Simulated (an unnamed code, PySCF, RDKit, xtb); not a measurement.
# TiI2Cl2: which of the isomers drawn lies lowest?, part 2 of 2

Which of a sample of isomers of TiI2Cl2 is the most stable in the gas at 298.15 K, and what are its properties? The sample is small against all isomers, and the most stable one of this formula need not be in it. One structure proposed beforehand is put among the starts (marked given), to see whether the search confirms or beats it.

xtb, the unnamed code and PySCF; isolated molecules. Earlier steps stand in the parts before.

### Step 13. Density, orbitals and dipole (PBE0/def2-TZVPD)

input.yaml

```yaml
basis:
  gaussian:
    orbitals: def2-TZVPD
crystal:
  periodic: [false, false, false]
  atoms:
    - {symbol: Cl, position_ang: [-0.344008, -0.415040, 2.074521]}
    - {symbol: Cl, position_ang: [1.705035, -1.229641, -0.678407]}
    - {symbol: I, position_ang: [-2.010845, -0.624074, -1.363827]}
    - {symbol: I, position_ang: [0.566413, 2.408382, -0.342852]}
    - {symbol: Ti, position_ang: [0.042312, -0.042295, -0.007784]}
total_charge: 0
hamiltonian:
  xc: pbe0
output:
  forces: true
  orbitals: {seedname: orbitals}
```

Started as:

```console
dft run input.yaml --threads 2 --pin off --max-ram 5220MiB --events-out events.jsonl --progress --plain --runs-dir runs
```

Log, shortened:

```text
Warning: RAYON_NUM_THREADS=2 ignored (pool sized by the plan → 2); use --threads N
Functional definition: PBE0
  name "PBE0"
[...]
2024 factors; their error is unknown
[...]
mean field -64357.41737927 eV, -2365.0914656639 hartree, gradient 2.3e-5 eV, S^2 0.000000; 0 other end points of the search recorded, 0 dependent functions left out
[...]
reference -64357.41742996 eV, -2365.0914675266 hartree; 53, 53 occupied and 205, 205 virtual orbitals, 2024 factors
Total energy: -64357.41742996 eV, -2365.0914675266 hartree
Atom 0 at    -0.344008    -0.415040     2.074521 Å, force    -0.042741    -0.042656     0.234587 eV/Å
Atom 1 at     1.705035    -1.229641    -0.678407 Å, force     0.187393    -0.134146    -0.074604 eV/Å
Atom 2 at    -2.010845    -0.624074    -1.363827 Å, force    -0.062861    -0.025056    -0.039374 eV/Å
Atom 3 at     0.566413     2.408382    -0.342852 Å, force     0.022085     0.074894    -0.005723 eV/Å
Atom 4 at     0.042312    -0.042295    -0.007784 Å, force    -0.103877     0.126964    -0.114886 eV/Å
Dipole moment:    -0.055169     0.067430    -0.061016 e Å
```

Wall time 25 s (2 threads of Arm Neoverse V1, shared host); peak memory 1.3 GiB.

### Step 14. Electronic excitations (TD-CAM-B3LYP/def2-SVPD)

An in-house driver calls PySCF's response routines at TD-CAM-B3LYP/def2-SVPD; it has no typed input.

Log:

```text
coarse grid: 36136 points
cycle   1  E = -2361.8633044533  dE = -5.992e+01  |g| = 4.204e+00  |ddm| = 1.345e+01
cycle   2  E = -2351.6488052068  dE =  1.021e+01  |g| = 5.133e+00  |ddm| = 1.554e+01
cycle   3  E = -2360.6606054852  dE = -9.012e+00  |g| = 3.014e+00  |ddm| = 1.222e+01
cycle   4  E = -2365.0711415571  dE = -4.411e+00  |g| = 5.167e-01  |ddm| = 5.334e+00
cycle   5  E = -2365.1633858047  dE = -9.224e-02  |g| = 2.661e-01  |ddm| = 1.252e+00
cycle   6  E = -2365.1629081361  dE =  4.777e-04  |g| = 2.916e-01  |ddm| = 4.982e-01
cycle   7  E = -2365.1838982878  dE = -2.099e-02  |g| = 4.062e-02  |ddm| = 2.762e-01
cycle   8  E = -2365.1847129507  dE = -8.147e-04  |g| = 1.236e-02  |ddm| = 8.655e-02
cycle   9  E = -2365.1848466866  dE = -1.337e-04  |g| = 4.536e-03  |ddm| = 3.262e-02
cycle  10  E = -2365.1848678775  dE = -2.119e-05  |g| = 2.673e-03  |ddm| = 1.217e-02
cycle  11  E = -2365.1848756585  dE = -7.781e-06  |g| = 9.963e-04  |ddm| = 8.557e-03
final grid: 64840 points
cycle  12  E = -2365.1848982475  dE = -9.580e-07  |g| = 8.772e-04  |ddm| = 3.111e-03
cycle  13  E = -2365.1848980293  dE =  2.182e-07  |g| = 1.570e-03  |ddm| = 2.893e-03
cycle  14  E = -2365.1848986070  dE = -5.778e-07  |g| = 6.819e-04  |ddm| = 2.085e-03
cycle  15  E = -2365.1848987520  dE = -1.450e-07  |g| = 1.292e-04  |ddm| = 7.687e-04
cycle  16  E = -2365.1848987966  dE = -4.454e-08  |g| = 4.352e-05  |ddm| = 8.459e-04
cycle  17  E = -2365.1848987978  dE = -1.245e-09  |g| = 6.470e-06  |ddm| = 1.301e-04
cycle  18  E = -2365.1848987979  dE = -2.410e-11  |g| = 2.437e-06  |ddm| = 1.453e-05
converged SCF energy = -2365.1848987979

Static polarisability (au): isotropic 140.356, principal 119.319 136.570 165.178

Singlet excitations
state   eV       nm        f      main configurations
  1   3.0351    408.5   0.00064   H->L+1 0.94
  2   3.0994    400.0   0.00000   H-1->L 0.98
  3   3.1056    399.2   0.01982   H->L 0.81, H-2->L+1 0.12
  4   3.3543    369.6   0.00268   H-2->L 0.93
  5   3.3548    369.6   0.00548   H-1->L+1 0.71, H->L+2 0.24
  6   3.5343    350.8   0.00918   H->L+2 0.71, H-1->L+1 0.17, H-3->L 0.09
  7   3.5945    344.9   0.00000   H->L+4 0.62, H-3->L+1 0.34
  8   3.6079    343.6   0.02370   H-2->L+1 0.66, H->L+3 0.23

Triplet excitations (Tamm-Dancoff, eV): 2.7187 2.9446 2.9890
```

The roots found:

```csv
excited state,energy (eV),strength
1,3.035,0.0006
2,3.099,0.0000
3,3.106,0.0198
4,3.354,0.0027
5,3.355,0.0055
6,3.534,0.0092
7,3.595,0.0000
8,3.608,0.0237
```

### Step 15. The cation at the same geometry (PBE0/def2-TZVPD)

Edit input.yaml of step 13 so:

```diff
@@ -1,4 +1 @@
-basis:
-  gaussian:
-    orbitals: def2-TZVPD
 crystal:
@@ -11,7 +8,10 @@
     - {symbol: Ti, position_ang: [0.042312, -0.042295, -0.007784]}
-total_charge: 0
+basis:
+  gaussian:
+    orbitals: def2-TZVPD
+total_charge: 1
+magnetization:
+  spin_polarized: true
+  initial_magnetization: 1
 hamiltonian:
   xc: pbe0
-output:
-  forces: true
-  orbitals: {seedname: orbitals}
```

Started as:

```console
dft run input.yaml --threads 2 --pin off --max-ram 5220MiB --events-out events.jsonl --progress --plain --runs-dir runs
```

Log:

```text
Warning: RAYON_NUM_THREADS=2 ignored (pool sized by the plan → 2); use --threads N
[... 2 set-up lines as earlier in the session ...]
  parameter a = 0.25
  parameter kappa = 0.804
  parameter beta = 0.06672455060314922
  exchange = (1 - a)*pbe_x(kappa = kappa, mu = beta*pi^2/3) + a*exact_x
  correlation = pbe_c(beta = beta)
2024 factors; their error is unknown
mean field evaluation 1: about -64329.7712 eV, gradient 6.6e1 eV
mean field evaluation 2: about -64279.1234 eV, gradient 1.1e2 eV
mean field evaluation 4: about -64346.1952 eV, gradient 1.4e1 eV
mean field evaluation 8: about -64347.1346 eV, gradient 1.2e-1 eV
mean field evaluation 16: about -64347.7578 eV, gradient 5.1e-3 eV
mean field evaluation 32: about -64347.7578 eV, gradient 8.1e-6 eV
mean field -64347.75776758 eV, -2364.7364814818 hartree, gradient 7.9e-6 eV, S^2 0.784634; 6 other end points of the search recorded, 0 dependent functions left out
reference -64347.75781948 eV, -2364.7364833892 hartree; 53, 52 occupied and 205, 206 virtual orbitals, 2024 factors
Total energy: -64347.75781948 eV, -2364.7364833892 hartree
```

Run time: 2.4 min. Hardware: 2 threads of Arm Neoverse V1, shared host; peak memory 2.4 GiB.

Difference from the parent: 9.66 eV.

### Step 16. The anion at the same geometry (PBE0/def2-TZVPD)

Edit input.yaml of step 15 so:

```diff
@@ -11,3 +11,3 @@
     orbitals: def2-TZVPD
-total_charge: 1
+total_charge: -1
 magnetization:
@@ -17 +17,3 @@
   xc: pbe0
+scf:
+  lower_state_search: "off"
```

Started as:

```console
dft run input.yaml --threads 2 --pin off --max-ram 5220MiB --events-out events.jsonl --progress --plain --runs-dir runs
```

Log, shortened:

```text
Warning: RAYON_NUM_THREADS=2 ignored (pool sized by the plan → 2); use --threads N
[... 2 set-up lines as earlier in the session ...]
[...]
2024 factors; their error is unknown
[...]
mean field -64360.11520182 eV, -2365.1906088138 hartree, gradient 5.7e-6 eV, S^2 0.754559; 0 other end points of the search recorded, 0 dependent functions left out
reference -64360.11525559 eV, -2365.1906107898 hartree; 54, 53 occupied and 204, 205 virtual orbitals, 2024 factors
Total energy: -64360.11525559 eV, -2365.1906107898 hartree
Checks for a lower state left out: stability, starts, cluster_reference, orbital_swaps, neighbouring_geometries, increment
```

Wall time 24 s (2 threads of Arm Neoverse V1, shared host); peak memory 1.4 GiB.

Parent less the species with the added electron: 2.70 eV.

### Step 17. The triplet at the same geometry (PBE0/def2-TZVPD)

Edit input.yaml of step 16 so:

```diff
@@ -9,11 +9,4 @@
 basis:
-  gaussian:
-    orbitals: def2-TZVPD
-total_charge: -1
-magnetization:
-  spin_polarized: true
-  initial_magnetization: 1
-hamiltonian:
-  xc: pbe0
-scf:
-  lower_state_search: "off"
+  gaussian: {orbitals: def2-TZVPD}
+magnetization: {spin_polarized: true, initial_magnetization: 2}
+hamiltonian: {xc: pbe0}
```

Started as:

```console
dft run input.yaml --threads 2 --pin off --max-ram 5220MiB --events-out events.jsonl --progress --plain --runs-dir runs
```

Log:

```text
Warning: RAYON_NUM_THREADS=2 ignored (pool sized by the plan → 2); use --threads N
[... 7 set-up lines as earlier in the session ...]
2024 factors; their error is unknown
mean field evaluation 1: about -64347.6323 eV, gradient 4.0e1 eV
mean field evaluation 2: about -64303.3100 eV, gradient 8.9e1 eV
mean field evaluation 4: about -64354.2781 eV, gradient 6.1e0 eV
mean field evaluation 8: about -64354.4665 eV, gradient 2.7e-1 eV
mean field evaluation 16: about -64355.0991 eV, gradient 4.2e-2 eV
mean field evaluation 32: about -64355.0992 eV, gradient 2.0e-5 eV
mean field evaluation 64: about -64354.8431 eV, gradient 1.3e-1 eV
mean field evaluation 96: about -64354.7917 eV, gradient 3.3e0 eV
```

Wall time 5.9 min (2 threads of Arm Neoverse V1, shared host).

Time ran out before the run finished.

### Step 18. What came out

This closing draws on all 2 parts.

| quantity | value |
| --- | --- |
| lowest structure found | [Cl][Ti]([Cl])([I])[I], singlet |
| next finalist | [Cl][Ti]([Cl])([I])[I] ‡, triplet, 39.6 kcal/mol higher in G |
| share at equilibrium, among the finalists | 100.0 % |
| funnel | 8 starts, 2 minima at GFN2-xTB, 3 screening runs, 3 relaxed, 2 ranked |
| dipole moment (PBE0/def2-TZVPD) | 0.51 D |
| HOMO energy (PBE0/def2-TZVPD) | -7.99 eV |
| LUMO energy (PBE0/def2-TZVPD) | -3.71 eV |
| HOMO–LUMO gap (PBE0/def2-TZVPD) | 4.28 eV |
| lowest excitation (TD-CAM-B3LYP/def2-SVPD) | 3.04 eV (f = 0.001) |
| lowest triplet excitation, same level, Tamm-Dancoff | 2.72 eV |
| vertical ionisation energy | 9.66 eV |
| vertical electron affinity | 2.70 eV |

The search ends on `[Cl][Ti]([Cl])([I])[I]`. Among the finalists first place is clear (39.6 kcal/mol); structures outside the list aren't covered. HF/STO-3G, r2SCAN-D4/def2-SVP, PBE0-D4/def2-SVP and MP2/def2-SVP already put its bonding pattern lowest among the structures in one piece; HF/def2-SVP favours the triplet [Cl][Ti]([Cl])([I])[I] ‡. A large T1 diagnostic among the finalists warns that one reference determinant may not suffice. It concerns: the winner. Spin-orbit coupling, which matters for elements this heavy, is left out. The structure proposed beforehand is the winner. Lowest found is not proven lowest: the search is finite, and each finalist counts with one conformer. Only 1 drawn pattern was tried, so whole families of isomers are missing, and the result ranks this sample alone.

‡ marks the bonded skeleton alone, with all bonds drawn single: no Lewis structure was assigned that passes a check against the bond lengths.
